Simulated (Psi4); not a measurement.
# [SiCl3]+ (SMILES Cl[Si+](Cl)Cl) at revPBE/aug-cc-pVDZ

What is the vertical singlet–triplet gap of [SiCl3]+ at revPBE/aug-cc-pVDZ? 

The results are computed with Psi4 1.11.

### 1 The molecule

The species is [SiCl3]+ (4 atoms), meant as a singlet with charge +1. As SMILES, `Cl[Si+](Cl)Cl`. The coordinates come from a PBE0-D4/def2-TZVP relaxation.

Bond lengths: Cl1–Si2 1.947 Å, Si2–Cl3 1.947 Å, Si2–Cl4 1.947 Å. Angles: Cl1–Si2–Cl3 120.0°, Cl1–Si2–Cl4 120.0°, Cl3–Si2–Cl4 120.0°.

### 2 Energy and gradient at revPBE/aug-cc-pVDZ

Contents of calc.dat:

```
memory 2200 MB

molecule {
  1 1
  Cl
  Si 1 1.946882
  Cl 2 1.946883 1 119.99894
  Cl 2 1.946883 1 119.99844 3 -179.98095
  symmetry c1
}

set globals {
  basis                aug-cc-pVDZ
  puream               true
  e_convergence        1e-09
  d_convergence        1e-08
  scf_type             pk
  dft_radial_points    99
  dft_spherical_points 590
}

energy_value, wavefunction = gradient('revpbe', return_wfn=True)
oeprop(wavefunction, 'MAYER_INDICES', 'MULLIKEN_CHARGES', 'QUADRUPOLE')
print_variables()
```

Started as:

```
psi4 -n 1 calc.dat calc.out
```

calc.out:

```text
[...]
  Running in c1 symmetry.
[...]
  Nuclear repulsion =  330.127184992631328
[...]
  Multiplicity = 1
[...]
  Nalpha       = 32
  Nbeta        = 32
[...]
    Number of basis functions: 108
[...]
   @RKS iter   1: -1669.56617879331156    5.89811e-01   2.44132e-03 ADIIS/DIIS
[...]
   @RKS iter   9: -1669.60167441989734   -5.68434e-12   4.25297e-09 DIIS
[...]
  @RKS Final Energy: -1669.60167441989734
   => Energetics <=
    Nuclear Repulsion Energy =            330.1271849926313280
    One-Electron Energy =               -2949.6675560236949423
    Two-Electron Energy =                1055.0900908297610385
    DFT Exchange-Correlation Energy =    -105.1513942185945751
    Empirical Dispersion Energy =           0.0000000000000000
    VV10 Nonlocal Energy =                  0.0000000000000000
    Total Energy =                      -1669.6016744198973356
[...]
  -Total Gradient:
     Atom            X                  Y                   Z
    ------   -----------------  -----------------  -----------------
       1       -0.000005737439     0.000000079141     0.027952484765
       2        0.000009129279     0.000001985622    -0.000001457315
       3       -0.000005734277     0.024200089813    -0.013978471523
       4        0.000002308220    -0.024202346839    -0.013973332697
[...]
 Multipole Moments:
 ------------------------------------------------------------------------------------
     Multipole            Electronic (a.u.)      Nuclear  (a.u.)        Total (a.u.)
 ------------------------------------------------------------------------------------
 L = 1.  Multiply by 2.5417464519 to convert [e a0] to [Debye]
 Dipole X            :          0.0000757            0.0001113            0.0001869
 Dipole Y            :         -0.0000043           -0.0000017           -0.0000060
 Dipole Z            :          0.0000304            0.0000151            0.0000455
 Magnitude           :                                                    0.0001925
 L = 2.  Multiply by 1.3450342976 to convert [e a0^2] to [Debye ang]
 Quadrupole XX       :        -32.6949479            0.0000141          -32.6949338
 Quadrupole XY       :          0.0566057           -0.0573816           -0.0007759
[...]
  Mulliken Charges: (a.u.)
   Center  Symbol    Alpha    Beta     Spin     Total
       1    CL     8.50705  8.50705  0.00000 -0.01410
       2    SI     6.47886  6.47886  0.00000  1.04229
       3    CL     8.50705  8.50705  0.00000 -0.01410
       4    CL     8.50705  8.50705  0.00000 -0.01410
   Total alpha = 32.00000, Total beta = 32.00000, Total charge =  1.00000
  Mayer Bond Indices:
[...]
```

Run time: 61 s. Hardware: 1 thread of Intel Xeon 6975P-C (Granite Rapids), shared host; peak memory 0.87 GiB.

### 3 The triplet at the same level

Contents of cl3si.xyz:

```xyz
4
Cl3Si
Cl    -1.556000    -0.622300     0.990900
Si     0.000000    -0.000100    -0.000100
Cl     1.772000    -0.669600     0.449500
Cl    -0.216000     1.292000    -1.440300
```

Contents of run.py:

```python
import psi4

psi4.set_memory('2200 MB')
psi4.set_num_threads(1)
psi4.set_output_file('cl3si.out', False)

with open('cl3si.xyz') as f:
    atoms = ''.join(f.readlines()[2:])
m = psi4.geometry('1 3\n' + atoms + 'symmetry c1\nno_reorient\nno_com')

psi4.set_options({
    'reference': 'uks',
    'puream': True,
    'e_convergence': 1e-09,
    'd_convergence': 1e-08,
    'scf_type': 'pk',
    'dft_radial_points': 99,
    'dft_spherical_points': 590,
    'maxiter': 100,
})

e = psi4.gradient("revpbe/aug-cc-pVDZ")
print('gradient / Eh bohr^-1')
print(e.np.round(6))
```

Started as:

```
python run.py
```

cl3si.out:

```text
[...]
  Running in c1 symmetry.
[...]
  Nuclear repulsion =  330.127150927455659
[...]
  Multiplicity = 3
[...]
  Nalpha       = 33
  Nbeta        = 31
[...]
    Number of basis functions: 108
[...]
   @UKS iter   1: -1669.38210370599359    7.73885e-01   2.40378e-03 ADIIS/DIIS
[...]
   @UKS iter  15: -1669.42160956434304   -1.13687e-12   2.87318e-09 DIIS
[...]
   @S^2 Observed:                2.004485247E+00
[...]
    Orbital Energies [Eh]
    ---------------------
    Alpha Occupied:
       1A   -100.973093     2A   -100.973090     3A   -100.973090
       4A    -65.748055     5A     -9.459812     6A     -9.459787
       7A     -9.459786     8A     -7.274807     9A     -7.274805
      10A     -7.274803    11A     -7.274670    12A     -7.274668
      13A     -7.274667    14A     -7.265750    15A     -7.265749
      16A     -7.265748    17A     -5.369183    18A     -3.776385
      19A     -3.776385    20A     -3.773429    21A     -1.057773
      22A     -1.025228    23A     -1.025228    24A     -0.723466
      25A     -0.638570    26A     -0.638569    27A     -0.586142
      28A     -0.575060    29A     -0.575057    30A     -0.549307
      31A     -0.546423    32A     -0.546423    33A     -0.336967
[...]
  @UKS Final Energy: -1669.42160956434304
   => Energetics <=
    Nuclear Repulsion Energy =            330.1271509274556593
    One-Electron Energy =               -2949.3980877301182772
    Two-Electron Energy =                1054.9871105504557818
    DFT Exchange-Correlation Energy =    -105.1377833121362357
    Empirical Dispersion Energy =           0.0000000000000000
    VV10 Nonlocal Energy =                  0.0000000000000000
    Total Energy =                      -1669.4216095643430435
[...]
 Multipole Moments:
 ------------------------------------------------------------------------------------
     Multipole            Electronic (a.u.)      Nuclear  (a.u.)        Total (a.u.)
 ------------------------------------------------------------------------------------
 L = 1.  Multiply by 2.5417464519 to convert [e a0] to [Debye]
 Dipole X            :          0.0000503            0.0000000            0.0000503
 Dipole Y            :         -0.0001883            0.0005669            0.0003786
 Dipole Z            :         -0.0002280            0.0005669            0.0003389
 Magnitude           :                                                    0.0005106
[...]
  -Total Gradient:
     Atom            X                  Y                   Z
    ------   -----------------  -----------------  -----------------
       1        0.047525704368     0.018978775664    -0.030294834728
       2        0.000007615897     0.000094059603     0.000083086528
       3       -0.054128240817     0.020418669166    -0.013752149907
       4        0.006593850598    -0.039491356937     0.043963974901
[...]
```

The script printed:

```text
gradient / Eh bohr^-1
[[ 4.7526e-02  1.8979e-02 -3.0295e-02]
 [ 8.0000e-06  9.4000e-05  8.3000e-05]
 [-5.4128e-02  2.0419e-02 -1.3752e-02]
 [ 6.5940e-03 -3.9491e-02  4.3964e-02]]
```

Run time: 73 s. Hardware: 1 thread of Intel Xeon 6975P-C (Granite Rapids), shared host; peak memory 0.87 GiB.

### 4 Summary of results

At revPBE/aug-cc-pVDZ:

| quantity | value |
| --- | --- |
| singlet: total energy | -1669.60167 Eh |
| singlet: HOMO energy | -14.00 eV |
| singlet: LUMO energy | -9.12 eV |
| singlet: HOMO–LUMO gap | 4.88 eV |
| singlet: largest force on an atom | 1.437 eV/Å |
| triplet: total energy | -1669.42161 Eh |
| triplet: HOMO energy (highest over α and β) | -9.17 eV |
| triplet: ⟨S²⟩ | 2.004 |
| triplet: largest force on an atom | 3.058 eV/Å |
| vertical energy of the triplet above the singlet | 4.900 eV |

What this shows: At this shape the triplet lies 4.90 eV (113 kcal/mol) above the singlet. The largest force (singlet) is 1.44 eV/Å: the shape isn't a stationary point for this species at this level.
